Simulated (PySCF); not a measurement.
# SiH₄O₃: core binding energies at several levels of theory, part 2 of 2

PySCF 2.14.0. Atoms count from 0.

## 8. Core holes by ΔSCF: SCAN, X2C

The job: settings as JSON, then the geometry in Å.

```
{"job": {"kind": "xps", "basis": "pcX-1"}, "charge": 0, "multiplicity": 1}
O      0.865727    -0.495489    -1.363464
Si     0.202626    -0.044230     0.077841
O     -1.147162     0.912014    -0.063358
O     -0.335770    -1.389970     0.869211
H      0.391362    -1.180493    -1.845477
H      1.290380     0.675428     0.778190
H     -1.016184     1.805803    -0.392016
H     -1.176932    -1.283582     1.323274
```

With the program's defaults for keys left out, this is: delta-SCF UKS SCAN, pcX-1 on the ionised atom, pcseg-1 elsewhere, spin-free X2C.

What it wrote:

```text
ground state, core basis on atom 0 (O), 90 functions
  cycle   1  E = -518.02881866  |g| = 1.16e+00
  cycle   2  E = -517.57025509  |g| = 1.95e+00
  cycle   3  E = -518.26498883  |g| = 9.50e-02
  cycle   4  E = -518.26622392  |g| = 6.12e-02
  cycle   5  E = -518.26683178  |g| = 1.99e-02
  cycle   6  E = -518.26690318  |g| = 2.84e-03
  cycle   7  E = -518.26690575  |g| = 8.68e-04
  cycle   8  E = -518.26690440  |g| = 3.05e-04
  E(ground) = -518.30578428 Eh
hole in O 1s of atom 0
  cycle   1  E = -497.66858338  |g| = 2.21e+00
  cycle   2  E = -497.31208280  |g| = 2.10e+00
  cycle   3  E = -498.39458847  |g| = 4.49e-01
  cycle   4  E = -498.41749736  |g| = 3.29e-01
  cycle   5  E = -498.45765464  |g| = 4.00e-02
  cycle   6  E = -498.45814825  |g| = 1.68e-02
  cycle   7  E = -498.45823621  |g| = 7.44e-03
  cycle   8  E = -498.45825806  |g| = 9.18e-04
  cycle   9  E = -498.45825895  |g| = 2.87e-04
  E(ion) = -498.49899389 Eh   <S^2> = 0.7609   hole on atom = 1.000   binding energy = 538.970 eV
ground state, core basis on atom 1 (Si), 102 functions
  cycle   1  E = -518.36793867  |g| = 1.85e-01
  cycle   2  E = -518.36791203  |g| = 4.99e-02
  cycle   3  E = -518.36771009  |g| = 5.18e-02
  cycle   4  E = -518.36816209  |g| = 1.35e-02
  cycle   5  E = -518.36819124  |g| = 1.28e-03
  cycle   6  E = -518.36819210  |g| = 3.32e-04
  E(ground) = -518.36803481 Eh
hole in Si 1s of atom 1
  cycle   1  E = -449.39449401  |g| = 4.35e+00
  cycle   2  E = -449.63794166  |g| = 2.07e+00
  cycle   3  E = -450.05212150  |g| = 9.15e-01
  cycle   4  E = -450.37607519  |g| = 3.34e-01
  cycle   5  E = -450.41326705  |g| = 7.42e-02
  cycle   6  E = -450.41566206  |g| = 1.43e-02
  cycle   7  E = -450.41563187  |g| = 1.66e-02
  cycle   8  E = -450.41573470  |g| = 1.94e-03
  cycle   9  E = -450.41573659  |g| = 4.23e-04
  E(ion) = -450.42357904 Eh   <S^2> = 0.7519   hole on atom = 1.000   binding energy = 1848.863 eV
hole in Si 2p of atom 1
  cycle   1  E = -514.05870583  |g| = 1.23e+00
  cycle   2  E = -513.99850495  |g| = 1.06e+00
  cycle   3  E = -514.29163254  |g| = 3.94e-01
  cycle   4  E = -514.35128789  |g| = 9.51e-02
  cycle   5  E = -514.35418033  |g| = 2.59e-02
  cycle   6  E = -514.35447141  |g| = 6.52e-03
  cycle   7  E = -514.35446833  |g| = 7.07e-03
  cycle   8  E = -514.35448763  |g| = 3.00e-04
  E(ion) = -514.36465995 Eh   <S^2> = 0.7514   hole on atom = 1.003   binding energy = 108.937 eV
  2p3/2 = 108.771 eV   2p1/2 = 109.395 eV
```

Wall time 6.1 s (1 thread of Arm Neoverse V2, shared host); peak memory 0.43 GiB.

Binding energies by hole, beside the orbital energy of the ground state; the difference holds orbital relaxation and, for a density functional, its self-interaction error:

```csv
hole,stands for,environment,ΔSCF (eV; 2p as the shell's mean),−ε (eV),⟨S²⟩
O1s on O0,"O0, O2, O3","oxygen bonded to Si, H",538.97,516.5,0.761
Si1s on Si1,Si1,"silicon bonded to 3 O, H",1848.86,1794.7,0.752
Si2p on Si1,Si1,"silicon bonded to 3 O, H",108.98,97.4,0.751
```

Each hole run stands for the others of its class of like atoms.

With the spin-orbit splitting: Si1 2p3/2 108.77, 2p1/2 109.40 eV. The table gives each 2p level as the mean over the whole 2p shell (two parts 2p3/2, one part 2p1/2), which differs a little from the single hole in the log.

## 9. Core holes by ΔSCF: SCAN, X2C

Settings changed since step 8:

```diff
@@ -1,2 +1,2 @@
-{"job": {"kind": "xps", "basis": "pcX-1"}, "charge": 0, "multiplicity": 1}
+{"job": {"kind": "xps", "basis": "def2-TZVP"}, "charge": 0, "multiplicity": 1}
 O      0.865727    -0.495489    -1.363464
```

Method: delta-SCF UKS SCAN, def2-TZVP on the ionised atom, pcseg-1 elsewhere, spin-free X2C.

What it wrote:

```text
ground state, core basis on atom 0 (O), 97 functions
  cycle   1  E = -518.06747739  |g| = 1.18e+00
  cycle   2  E = -517.56042266  |g| = 2.01e+00
  cycle   3  E = -518.31093784  |g| = 1.15e-01
  cycle   4  E = -518.31227825  |g| = 8.88e-02
  cycle   5  E = -518.31364094  |g| = 1.53e-02
  cycle   6  E = -518.31369081  |g| = 2.69e-03
  cycle   7  E = -518.31368958  |g| = 9.45e-04
  cycle   8  E = -518.31369122  |g| = 4.02e-04
  E(ground) = -518.35332783 Eh
hole in O 1s of atom 0
  cycle   1  E = -497.70850798  |g| = 2.13e+00
  cycle   2  E = -497.39321757  |g| = 1.88e+00
  cycle   3  E = -498.40068710  |g| = 4.98e-01
  cycle   4  E = -498.44563869  |g| = 3.24e-01
  cycle   5  E = -498.48418277  |g| = 4.42e-02
  cycle   6  E = -498.48483112  |g| = 1.57e-02
  cycle   7  E = -498.48491320  |g| = 6.13e-03
  cycle   8  E = -498.48492918  |g| = 1.12e-03
  cycle   9  E = -498.48493089  |g| = 3.03e-04
  E(ion) = -498.52605971 Eh   <S^2> = 0.7607   hole on atom = 1.000   binding energy = 539.527 eV
ground state, core basis on atom 1 (Si), 99 functions
  cycle   1  E = -518.33330210  |g| = 1.05e-01
  cycle   2  E = -518.33090887  |g| = 1.54e-01
  cycle   3  E = -518.33513301  |g| = 2.11e-02
  cycle   4  E = -518.33520950  |g| = 3.80e-03
  cycle   5  E = -518.33521178  |g| = 2.27e-03
  cycle   6  E = -518.33521212  |g| = 3.45e-04
  E(ground) = -518.33579719 Eh
hole in Si 1s of atom 1
  cycle   1  E = -449.34807333  |g| = 2.95e+00
  cycle   2  E = -449.49128037  |g| = 1.73e+00
  cycle   3  E = -449.92451175  |g| = 8.60e-01
  cycle   4  E = -450.23711757  |g| = 2.07e-01
  cycle   5  E = -450.25095237  |g| = 6.07e-02
  cycle   6  E = -450.25266541  |g| = 6.15e-03
  cycle   7  E = -450.25266426  |g| = 6.49e-03
  cycle   8  E = -450.25268085  |g| = 1.44e-03
  cycle   9  E = -450.25268042  |g| = 2.72e-04
  E(ion) = -450.26072188 Eh   <S^2> = 0.7516   hole on atom = 1.000   binding energy = 1852.417 eV
hole in Si 2p of atom 1
  cycle   1  E = -514.03189372  |g| = 1.19e+00
  cycle   2  E = -513.93492997  |g| = 1.05e+00
  cycle   3  E = -514.24805638  |g| = 4.41e-01
  cycle   4  E = -514.32312777  |g| = 9.44e-02
  cycle   5  E = -514.32621411  |g| = 2.24e-02
  cycle   6  E = -514.32643440  |g| = 4.27e-03
  cycle   7  E = -514.32643565  |g| = 4.41e-03
  cycle   8  E = -514.32644288  |g| = 4.06e-04
  E(ion) = -514.33842281 Eh   <S^2> = 0.7514   hole on atom = 1.003   binding energy = 108.774 eV
  2p3/2 = 108.607 eV   2p1/2 = 109.221 eV
```

Wall time 7 s (1 thread of Arm Neoverse V2, shared host); peak memory 0.43 GiB.

The holes in one table. −ε is the ground-state orbital energy:

```csv
hole,stands for,environment,ΔSCF (eV; 2p as the shell's mean),−ε (eV),⟨S²⟩
O1s on O0,"O0, O2, O3","oxygen bonded to Si, H",539.53,516.7,0.761
Si1s on Si1,Si1,"silicon bonded to 3 O, H",1852.42,1795.5,0.752
Si2p on Si1,Si1,"silicon bonded to 3 O, H",108.81,97.2,0.751
```

Each hole run stands for the others of its class of like atoms.

With the spin-orbit splitting: Si1 2p3/2 108.61, 2p1/2 109.22 eV. The table gives each 2p level as the mean over the whole 2p shell (two parts 2p3/2, one part 2p1/2), which differs a little from the single hole in the log.

## 10. X-ray photoelectron lines: SCAN, non-relativistic

Settings changed since step 9:

```diff
@@ -1,2 +1,2 @@
-{"job": {"kind": "xps", "basis": "def2-TZVP"}, "charge": 0, "multiplicity": 1}
+{"job": {"kind": "xps", "x2c": false}, "charge": 0, "multiplicity": 1}
 O      0.865727    -0.495489    -1.363464
```

With the program's defaults for keys left out, this is: delta-SCF UKS SCAN, pcX-2 on the ionised atom, pcseg-1 elsewhere, non-relativistic.

What it wrote:

```text
ground state, core basis on atom 0 (O), 111 functions
  cycle   1  E = -517.37147788  |g| = 1.17e+00
  cycle   2  E = -516.87104487  |g| = 2.01e+00
  cycle   3  E = -517.61214014  |g| = 1.21e-01
  cycle   4  E = -517.61348304  |g| = 9.02e-02
  cycle   5  E = -517.61486683  |g| = 1.69e-02
  cycle   6  E = -517.61491989  |g| = 3.58e-03
  cycle   7  E = -517.61492280  |g| = 1.04e-03
  cycle   8  E = -517.61492257  |g| = 4.11e-04
  E(ground) = -517.65433887 Eh
hole in O 1s of atom 0
  cycle   1  E = -497.02334697  |g| = 2.21e+00
  cycle   2  E = -496.66835154  |g| = 2.13e+00
  cycle   3  E = -497.76592343  |g| = 4.37e-01
  cycle   4  E = -497.78183040  |g| = 3.40e-01
  cycle   5  E = -497.82455325  |g| = 4.16e-02
  cycle   6  E = -497.82508854  |g| = 1.75e-02
  cycle   7  E = -497.82518633  |g| = 7.19e-03
  cycle   8  E = -497.82520741  |g| = 1.07e-03
  cycle   9  E = -497.82520752  |g| = 3.01e-04
  E(ion) = -497.86570606 Eh   <S^2> = 0.7614   hole on atom = 1.000   binding energy = 538.476 eV
ground state, core basis on atom 1 (Si), 122 functions
  cycle   1  E = -517.64396248  |g| = 7.98e-02
  cycle   2  E = -517.64249130  |g| = 1.20e-01
  cycle   3  E = -517.64508010  |g| = 1.62e-02
  cycle   4  E = -517.64512701  |g| = 5.00e-03
  cycle   5  E = -517.64513098  |g| = 2.24e-03
  cycle   6  E = -517.64513178  |g| = 2.39e-04
  E(ground) = -517.64635900 Eh
hole in Si 1s of atom 1
  cycle   1  E = -448.84597539  |g| = 4.32e+00
  cycle   2  E = -449.00772223  |g| = 2.14e+00
  cycle   3  E = -449.44745917  |g| = 9.84e-01
  cycle   4  E = -449.82301312  |g| = 3.46e-01
  cycle   5  E = -449.86181192  |g| = 8.25e-02
  cycle   6  E = -449.86472867  |g| = 1.53e-02
  cycle   7  E = -449.86472305  |g| = 1.49e-02
  cycle   8  E = -449.86480804  |g| = 3.09e-03
  cycle   9  E = -449.86481000  |g| = 3.78e-04
  E(ion) = -449.87236041 Eh   <S^2> = 0.7519   hole on atom = 1.000   binding energy = 1844.224 eV
hole in Si 2p of atom 1
  cycle   1  E = -513.34535807  |g| = 1.23e+00
  cycle   2  E = -513.24094684  |g| = 1.13e+00
  cycle   3  E = -513.57374528  |g| = 4.23e-01
  cycle   4  E = -513.64096906  |g| = 1.03e-01
  cycle   5  E = -513.64422732  |g| = 2.91e-02
  cycle   6  E = -513.64458866  |g| = 5.95e-03
  cycle   7  E = -513.64457975  |g| = 7.73e-03
  cycle   8  E = -513.64460241  |g| = 4.49e-04
  cycle   9  E = -513.64460321  |g| = 1.74e-04
  E(ion) = -513.65615140 Eh   <S^2> = 0.7516   hole on atom = 1.003   binding energy = 108.579 eV
  2p3/2 = 108.407 eV   2p1/2 = 109.027 eV
```

Run time: 7.8 s. Hardware: 1 thread of Arm Neoverse V2, shared host; peak memory 0.43 GiB.

The holes in one table. −ε is the ground-state orbital energy:

```csv
hole,stands for,environment,ΔSCF (eV; 2p as the shell's mean),−ε (eV),⟨S²⟩
O1s on O0,"O0, O2, O3","oxygen bonded to Si, H",538.48,516.4,0.761
Si1s on Si1,Si1,"silicon bonded to 3 O, H",1844.22,1790.3,0.752
Si2p on Si1,Si1,"silicon bonded to 3 O, H",108.61,97.2,0.752
```

Each hole run stands for the others of its class of like atoms.

With the spin-orbit splitting: Si1 2p3/2 108.41, 2p1/2 109.03 eV. The table gives each 2p level as the mean over the whole 2p shell (two parts 2p3/2, one part 2p1/2), which differs a little from the single hole in the log.

## 11. What came out

What follows sums up all 2 parts.

| quantity | value |
| --- | --- |
| point group | C1 |
| rotational constants (main isotopes) | 7.17, 6.42, 3.93 GHz |
| O1s binding energies, SCAN/pcX-2 | O0 538.86 eV |
| Si1s binding energies, SCAN/pcX-2 | Si1 1848.58 eV |
| Si2p binding energies, SCAN/pcX-2 | Si1 108.57 eV |
| O1s binding energies, B3LYP/pcX-2 | O0 538.67 eV |
| Si1s binding energies, B3LYP/pcX-2 | Si1 1847.30 eV |
| Si2p binding energies, B3LYP/pcX-2 | Si1 108.61 eV |
| O1s binding energies, PBE0/pcX-2 | O0 538.15 eV |
| Si1s binding energies, PBE0/pcX-2 | Si1 1846.40 eV |
| Si2p binding energies, PBE0/pcX-2 | Si1 108.23 eV |
| O1s binding energies, PBE/pcX-2 | O0 537.82 eV |
| Si1s binding energies, PBE/pcX-2 | Si1 1845.08 eV |
| Si2p binding energies, PBE/pcX-2 | Si1 107.76 eV |
| O1s binding energies, HF/pcX-2 | O0 538.34 eV |
| Si1s binding energies, HF/pcX-2 | Si1 1849.85 eV |
| Si2p binding energies, HF/pcX-2 | Si1 108.36 eV |
| O1s binding energies, SCAN/pcX-1 | O0 538.97 eV |
| Si1s binding energies, SCAN/pcX-1 | Si1 1848.86 eV |
| Si2p binding energies, SCAN/pcX-1 | Si1 108.98 eV |
| O1s binding energies, SCAN/def2-TZVP | O0 539.53 eV |
| Si1s binding energies, SCAN/def2-TZVP | Si1 1852.42 eV |
| Si2p binding energies, SCAN/def2-TZVP | Si1 108.81 eV |
| O1s binding energies, SCAN/pcX-2, non-relativistic | O0 538.48 eV |
| Si1s binding energies, SCAN/pcX-2, non-relativistic | Si1 1844.22 eV |
| Si2p binding energies, SCAN/pcX-2, non-relativistic | Si1 108.61 eV |

In words: Over 21 steps the energy fell by 0.169 eV; of the close pairs, Si1–O3 changed most, 1.606 to 1.651 Å.
